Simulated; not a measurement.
# CoGe: magnetic states

The task, for CoGe: find which magnetic order is lowest.

Method: DFT PBEsol, scalar-relativistic, plane waves, PAW for the base; runs at other levels say so in their headings and inputs.

2 further runs of the same task are left out: 1 that didn't finish, 1 set aside as unsound or not needed. Runs told in other sessions of the task aren't counted.

## 1. The system as given

It takes space group R-3m (No. 166, trigonal). Conventional cell: a = 2.791 Å, b = 2.791 Å, c = 10.911 Å, α = 90.00°, β = 90.00°, γ = 120.00°. Co (site symmetry -3m) has 6 Ge at 2.43 Å and 6 Co at 2.79 Å in its first shell of neighbours. Ge (site symmetry -3m) has 6 Co at 2.43 Å and 6 Ge at 2.79 Å in its first shell of neighbours.

As a file:

```cif
data_structure
_symmetry_space_group_name_H-M 'R-3m:H'
_symmetry_Int_Tables_number 166
_cell_length_a 2.7912
_cell_length_b 2.7912
_cell_length_c 10.9105
_cell_angle_alpha 90.000
_cell_angle_beta 90.000
_cell_angle_gamma 120.000
_cell_volume 73.61
loop_
_atom_site_label
_atom_site_type_symbol
_atom_site_symmetry_multiplicity
_atom_site_Wyckoff_symbol
_atom_site_fract_x
_atom_site_fract_y
_atom_site_fract_z
_atom_site_occupancy
Co1 Co 3 a 0.00000 0.00000 0.00000 1
Ge1 Ge 3 b 0.33333 0.66667 0.16667 1
```

It is the result of an earlier relaxation at this level (volume 12.27 Å³/atom; gap on the mesh: none (metal), site moments up to 0.2 μB).

This is a hypothetical structure, made by putting the elements on a prototype's sites.

## 2. Magnetic start with r2SCAN: no spin polarisation

File input.yaml:

```yaml
crystal:
  lattice:
    - [1.4418352157, 1.4418352157, 3.4155250292]
    - [1.4418352157, 3.4155250292, 1.4418352157]
    - [3.4155250292, 1.4418352157, 1.4418352157]
  atoms:
    - { symbol: Co, position: [0.0, 0.0, 0.0] }
    - { symbol: Ge, position: [0.5, 0.5, 0.5] }
basis:
  ecutwfc: 500
kpoints:
  mp_grid: { grid: [18, 18, 18] }
hamiltonian:
  xc: r2scan
scf:
  occupations: { method: gaussian, width: 0.1 }
  lower_state_search: "off"
output:
  forces: true
  stress: true
  eigenvalues: true
```

Command:

```
dft run input.yaml --threads 1 --pin off --max-ram 2560MiB --backend cpu --events-out ev --progress --plain --runs-dir out
```

The program printed (excerpt; [...] marks lines left out):

```text
Warning: RAYON_NUM_THREADS=1 ignored (pool sized by the plan → 1); use --threads N
[...]
Pseudopotentials: kind: paw
Pseudopotential: Co, paw, valence charge 17, recommended cutoff 500 eV (meta_gga), Co.paw
Pseudopotential: Ge, paw, valence charge 14, recommended cutoff 500 eV (meta_gga), Ge.paw
Functional definition: r2SCAN
[...]
Crystal: 2 atoms, lattice volume = 24.538 Å³
Basis set: ecut = 500 eV, 625 PW (Γ), FFT grids on a1−a3, a2−a3, a3, exchange–correlation on 96×96×120 points (64 copies of the dense FFT grid, shifted against one another)
Bands: 20, of which v1, the nominal top of the filled ones, is band 16 counted from 1 (15 counted from 0)
Symmetry: 12 space group operations
Space group: R-3m (ITA 166), of the structure as read, at distance tolerance 2.9e-5 Å
k-points: 580 of 5832
[...]
SCF iter   1: F=-9434.033118 eV  HF=-9433.993813 eV  |F-HF|=3.93e-2  |Δ(HF+E_count)|=         —  Δρ=1.86e-2  dr2=4.50e-2  dr2_τ=4.48e-2  ethr=1.77e-3  ⟨swp⟩=4.9  Hψ=47607  notcnv=0
[...]
SCF iter   9: F=-9434.062959 eV  HF=-9434.062959 eV  |F-HF|=5.60e-9  |Δ(HF+E_count)|=   3.35e-8  Δρ=7.11e-6  dr2=9.20e-9  dr2_τ=5.34e-10  ethr=3.23e-10  ⟨swp⟩=5.2  Hψ=43818  notcnv=0
[...]
SCF converged after 9 iterations
Free energy (F): -9434.062959 eV
[...]
E sigma→0 (E₀):  -9434.058696 eV
Entropy (-TS):   -0.008526 eV (-4.263 meV/atom)
Fermi energy:    17.254661 eV
[...]
--- Forces (eV/Å), atoms counted from 1 ---
  atom   1  Co     0.00000000     0.00000000     0.00000000
  atom   2  Ge    -0.00000000    -0.00000000    -0.00000000
[...]
--- Stress (GPa, compression-positive) ---
        1.494753      -0.517560      -0.517560
       -0.517560       1.494753      -0.517560
       -0.517560      -0.517560       1.494753
  P = ⅓ Tr σ = 1.4948 GPa (14.948 kbar)
--- Band table (eV; the first three rows and the last of 580) ---
  k-point 0: bands = ["-80.9065", "-42.9566", "-42.6559", "-42.6559", "-8.2975", "-8.2975", "-8.2001", "-8.1099", "-8.1099", "2.6585", "13.8041", "14.4759", "15.8091", "15.8091", "16.1926", "16.1926", "21.4602", "27.2875", "27.2875", "33.2452"]
[...]
```

Run time: 38 s. Hardware: 1 thread of Oxide Virtual Turin-like (Zen 5), shared host; peak memory 0.68 GiB.

Result: -4717.0293 eV/atom at zero smearing, pressure 1.49 GPa and no gap on the mesh.

## 3. Start: ferromagnetic, with r2SCAN

Changes to input.yaml since step 2:

```diff
@@ -6,3 +6,3 @@
   atoms:
-    - { symbol: Co, position: [0.0, 0.0, 0.0] }
+    - { symbol: Co, position: [0.0, 0.0, 0.0], spin: 2.0 }
     - { symbol: Ge, position: [0.5, 0.5, 0.5] }
@@ -21 +21,4 @@
   eigenvalues: true
+  populations: true
+magnetization:
+  spin_polarized: true
```

Command:

```
dft run input.yaml --threads 1 --pin off --max-ram 2560MiB --backend cpu --events-out ev --progress --plain --runs-dir out
```

The program printed (excerpt; [...] marks lines left out):

```text
Warning: RAYON_NUM_THREADS=1 ignored (pool sized by the plan → 1); use --threads N
[...]
[... 4 set-up lines as earlier in the session ...]
[...]
Crystal: 2 atoms, lattice volume = 24.538 Å³
Basis set: ecut = 500 eV, 625 PW (Γ), FFT grids on a1−a3, a2−a3, a3, exchange–correlation on 96×96×120 points (64 copies of the dense FFT grid, shifted against one another)
Bands: 21, of which v1, the nominal top of the filled ones, is band 16 counted from 1 (15 counted from 0)
[... 2 set-up lines as earlier in the session ...]
Magnetic group: BNS 166.97 (UNI 1327), of the structure as read, at distance tolerance 2.9e-5 Å
k-points: 580 of 5832
[...]
Absolute magnetization: 0.7374 μB (∫|ρ↑−ρ↓|, with the PAW one-centre terms)
Spin contamination: 0.0239 ħ² per cell (⟨S²⟩ above its minimum at these occupations)
Per-site moments (μB) at R_I (Å): [(0.6502005026594556, 1.0022666017723731), (-0.023138627397624043, 1.0022666017723731)]
Free energy (F): -9434.081404 eV
[...]
E sigma→0 (E₀):  -9434.077477 eV
Entropy (-TS):   -0.007854 eV (-3.927 meV/atom)
Fermi energy:    17.319362 eV
[...]
--- Forces (eV/Å), atoms counted from 1 ---
  atom   1  Co     0.00000000     0.00000000     0.00000000
  atom   2  Ge     0.00000000    -0.00000000    -0.00000000
[...]
--- Stress (GPa, compression-positive) ---
        3.228680       1.335066       1.335066
        1.335066       3.228680       1.335066
        1.335066       1.335066       3.228680
  P = ⅓ Tr σ = 3.2287 GPa (32.287 kbar)
--- Band table (eV; the first three rows and the last of 1160) ---
[... band rows left out ...]
[...]
--- Löwdin populations: 2 sites ---
  site symbol       q [e]    m [muB]
     0     Co     16.5730     0.6303
     1     Ge     14.2512    -0.0426
  spilling = 0.005671 (of n_electrons = 31.000000)
```

Wall time 2.9 min (1 thread of Oxide Virtual Turin-like (Zen 5), shared host); peak memory 0.94 GiB.

This run gives -4717.0387 eV/atom at zero smearing, pressure 3.23 GPa and no gap on the mesh. Site moments in spheres: Co +0.65 μB; cell moment 0.57 μB. The log warns that the state wasn't tested for a lower one.

## 4. Start: antiferromagnetic, doubled cell, propagation vector (1/2, 1/2, 1/2), with r2SCAN

File input.yaml:

```yaml
crystal:
  lattice:
    - [4.8573602449, 2.8836704315, 4.8573602449]
    - [4.8573602449, 4.8573602449, 2.8836704315]
    - [6.8310500583, 2.8836704315, 2.8836704315]
  atoms:
    - { symbol: Co, position: [0.0, 1.0, 0.0], spin: 2.0 }
    - { symbol: Ge, position: [0.5, 0.5, 0.75] }
    - { symbol: Co, position: [0.0, 1.0, 0.5], spin: -2.0 }
    - { symbol: Ge, position: [0.5, 0.5, 0.25] }
basis:
  ecutwfc: 500
kpoints:
  mp_grid: { grid: [18, 18, 9] }
hamiltonian:
  xc: r2scan
scf:
  occupations: { method: gaussian, width: 0.1 }
  lower_state_search: "off"
output:
  forces: true
  stress: true
  eigenvalues: true
  populations: true
  write_density: true
  write_potential: true
  elf: true
  volumetric_format: npy
magnetization:
  spin_polarized: true
```

Command:

```
dft run input.yaml --threads 1 --pin off --max-ram 2560MiB --backend cpu --events-out ev --progress --plain --runs-dir out
```

The program printed (excerpt; [...] marks lines left out):

```text
Warning: RAYON_NUM_THREADS=1 ignored (pool sized by the plan → 1); use --threads N
[...]
[... 4 set-up lines as earlier in the session ...]
[...]
Crystal: 4 atoms, lattice volume = 49.076 Å³
Basis set: ecut = 500 eV, 1239 PW (Γ), FFT grids on a1−a2, a2, −a2+a3, exchange–correlation on 96×240×96 points (64 copies of the dense FFT grid, shifted against one another)
Bands: 40, of which v1, the nominal top of the filled ones, is band 31 counted from 1 (30 counted from 0)
[... 1 set-up line as earlier in the session ...]
Space group: R-3m (ITA 166), of the structure as read, at distance tolerance 3.7e-5 Å
Magnetic group: BNS 166.102 (UNI 1332), of the structure as read, at distance tolerance 3.7e-5 Å
k-points: 290 of 2916
[...]
Free energy (F): -18868.153179 eV
[...]
E sigma→0 (E₀):  -18868.144912 eV
Entropy (-TS):   -0.016534 eV (-4.133 meV/atom)
Fermi energy:    17.365161 eV
[...]
--- Forces (eV/Å), atoms counted from 1 ---
  atom   1  Co     0.00000000     0.00000000     0.00000000
  atom   2  Ge     0.00000000     0.00000000     0.00000000
  atom   3  Co     0.00000000     0.00000000     0.00000000
  atom   4  Ge    -0.00000000    -0.00000000    -0.00000000
[...]
--- Stress (GPa, compression-positive) ---
        2.788185       0.851663       0.851663
        0.851663       2.788185       0.851663
        0.851663       0.851663       2.788185
  P = ⅓ Tr σ = 2.7882 GPa (27.882 kbar)
--- Band table (eV; the first three rows and the last of 580) ---
[...]
--- Löwdin populations: 4 sites ---
  site symbol       q [e]    m [muB]
     0     Co     16.5766     0.5747
     1     Ge     14.2476    -0.0000
     2     Co     16.5766    -0.5747
     3     Ge     14.2476    -0.0000
  spilling = 0.005671 (of n_electrons = 62.000000)
```

Wall time 2.6 min (1 thread of Oxide Virtual Turin-like (Zen 5), shared host); peak memory 1.1 GiB.

By site:

```csv
atom,moment in the atom's sphere (μB),Löwdin electrons
Co1,0.58,16.58
Ge2,0.00,14.25
Co3,-0.58,16.58
Ge4,0.00,14.25
```

The Löwdin counts miss 0.35 of the 62 electrons, which the atomic orbitals do not span, so they are no charges.

Density in a lattice plane of the grid's cell (edges 7.45 and 2.79 Å, at 0.500 of the third edge), which holds Ge.

Ten even steps from '0' (0.22 e/Å³) to '9' (45.23 e/Å³):
```
000000000000000001310000
000000000000000003930000
000000000000000001310000
000000000000000000000000
000001310000000000000000
000003930000000000000000
000001310000000000000000
000000000000000000000000
```
Columns run along the first of these edges and rows up along the second, over one cell in 24 and 8 even steps from the bottom left corner. Atoms in the plane (fractional): Ge at (0.75, 0.75), Ge at (0.25, 0.25).

ELF in the same plane.

Values, 6 rows by 12 columns:
```
0.21 0.21 0.36 0.35 0.36 0.21 0.21 0.50 0.28 0.03 0.28 0.50
0.21 0.21 0.36 0.35 0.36 0.21 0.21 0.50 0.28 0.03 0.28 0.50
0.29 0.39 0.39 0.27 0.39 0.39 0.29 0.39 0.39 0.27 0.39 0.39
0.21 0.50 0.28 0.03 0.28 0.50 0.21 0.21 0.36 0.35 0.36 0.21
0.21 0.50 0.28 0.03 0.28 0.50 0.21 0.21 0.36 0.35 0.36 0.21
0.29 0.39 0.39 0.27 0.39 0.39 0.29 0.39 0.39 0.27 0.39 0.39
```
Columns run along the first of these edges and rows up along the second, over one cell in 12 and 6 even steps from the bottom left corner. Atoms in the plane (fractional): Ge at (0.75, 0.75), Ge at (0.25, 0.25).

Both are smooth fields of the valence electrons: close to the nuclei they are not physical.

Spin density (up less down) in a lattice plane of the grid's cell (edges 7.45 and 2.79 Å, at 0.500 of the third edge), which holds Ge.

Ten even steps from ' ' (-0.01 e/Å³) to '@' (0.01 e/Å³):
```
..::......::++##%%%%%%##%%@@@@%%##++====::..    
--==::....::++##%%%%##++**%%@@%%**++++==--..  ..
..::......::==##%%%%%%##%%@@@@%%##++++==::..    
      ..::--==**##%%@@@@@@@@@@%%##**==--::..    
..    ..::==++++##%%@@@@%%##%%%%%%##==::......::
--..  ..--==++++**%%@@%%**++##%%%%##++::....::==
..    ..::====++##%%@@@@%%##%%%%%%##++::......::
      ..::--++**##%%@@@@@@@@@@%%##**++--::..    
```
Columns run along the first of these edges and rows up along the second, over one cell in 24 and 8 even steps from the bottom left corner. Atoms in the plane (fractional): Ge at (0.75, 0.75), Ge at (0.25, 0.25).

Maxima of ELF outside the ion cores: 0.55 beside Ge, off the lines to its neighbours, 1.2 Å from Ge.

Result: -4717.0362 eV/atom at zero smearing, pressure 2.79 GPa and no gap on the mesh. Site moments in spheres: Co +0.58, Co -0.58 μB; cell moment 0.00 μB. The log warns that the state wasn't tested for a lower one.

## 5. Which state is lowest with r2SCAN

All runs keep the base geometry. A propagation vector, in units of the reciprocal vectors, doubles the cell. Energies are extrapolated to zero smearing. Site moments are spin moments in atom-centred spheres that scale with the neighbour distance.

```csv
start,ends,energy above the lowest (meV/atom),site moments (μB),gap on the mesh (eV),pressure (GPa),CPU time
ferromagnetic,ferromagnetic,0.00,Co +0.65,metal,3.2,2.9 min
"antiferromagnetic, doubled cell, propagation vector (1/2, 1/2, 1/2)",antiferromagnetic,2.51,"Co +0.58, Co -0.58",metal,2.8,2.6 min
no spin,non-magnetic (imposed),9.39,none,metal,1.5,38 s
```

## 6. Summary of results

| quantity | value |
| --- | --- |
| lowest state with r2SCAN | ferromagnetic; moments Co +0.65 μB; metal |

What this shows: The lowest state with r2SCAN is ferromagnetic, with site moments Co +0.65 μB; the best antiferromagnetic state lies 2.51 meV/atom higher. The smearing term, up to 4.26 meV/atom, is not small against this difference, so the figure hangs on smearing and mesh. The states are those that the runs reached from these starts; a lower one can exist. The magnetic state reached may not be the lowest one. Some metallic runs here have no spin polarisation while others do; where cell and settings agree, the difference is what magnetism gains.
